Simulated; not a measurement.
C2H7NSi2, SMILES NC#C[SiH2][SiH3], energies of removing a hydrogen

Computed with an electronic-structure code through its Python package.

The script reads `c2h7nsi2.xyz`:
```text
12

N    -0.88680    3.16920    0.23810
C    -0.77390    1.76680    0.30710
C    -0.66220    0.58350    0.35760
Si   -0.30700   -1.25540    0.44510
Si    1.45360   -1.87430   -0.83340
H    -0.84670    3.70530    1.12100
H    -1.78920    3.50640   -0.19070
H    -1.55990   -1.94390   -0.06100
H    -0.18320   -1.67420    1.90490
H     2.69480   -1.21630   -0.28730
H     1.25910   -1.48940   -2.22330
H     1.67840   -3.33290   -0.74430
```

Run as a notebook:

**Cell 1**
```python
import dft as az
```

**Cell 2**
```python
def energy_of(molecule, charge=0, unpaired=0):
    calc = molecule.calculation().basis(gaussian="def2-SVPD").functional("cam_b3lyp")
    if charge:
        calc = calc.charge(charge)
    if unpaired:
        calc = calc.spin("collinear", total=unpaired)
    return calc.run().report["free_energy_ev"]

def without(molecule, index):
    rest = az.Crystal.molecule()
    for i, site in enumerate(molecule.cartesian_sites):
        if i != index:
            rest = rest.atom(site.symbol, site.position_ang)
    return rest
```

**Cell 3**
```python
molecule = az.Crystal.molecule_from_extxyz("c2h7nsi2.xyz")

whole = energy_of(molecule, 0)
hydrogen = energy_of(az.Crystal.molecule().atom("H", (0, 0, 0)), 0, 1)
print(f"E(molecule) = {whole:.5f} eV, E(H) = {hydrogen:.5f} eV")
for index in [6, 8, 11]:
    radical = energy_of(without(molecule, index), 0, 1)
    print(f"H{index}: homolysis {(radical + hydrogen - whole):.3f} eV")
    anion = energy_of(without(molecule, index), -1)
    print(f"H{index}: loss of a proton {(anion - whole):.3f} eV")
```
Output:
```text
E(molecule) = -19421.98167 eV, E(H) = -13.54842 eV
H6: homolysis 4.355 eV
H6: loss of a proton 15.974 eV
H8: homolysis 3.939 eV
H8: loss of a proton 16.275 eV
H11: homolysis 4.009 eV
H11: loss of a proton 16.349 eV
```

Caveats:
- Total energies depend on the basis set; only differences at equal settings carry meaning.
- The geometry is a force-field or estimated start, not a minimum of this method, and the basis set is short of its limit. All parts are taken at fixed geometry, without zero-point energy.
- Finished in 88 s on 1 thread of Arm Neoverse V1, on a shared host, peak memory 0.69 GiB.
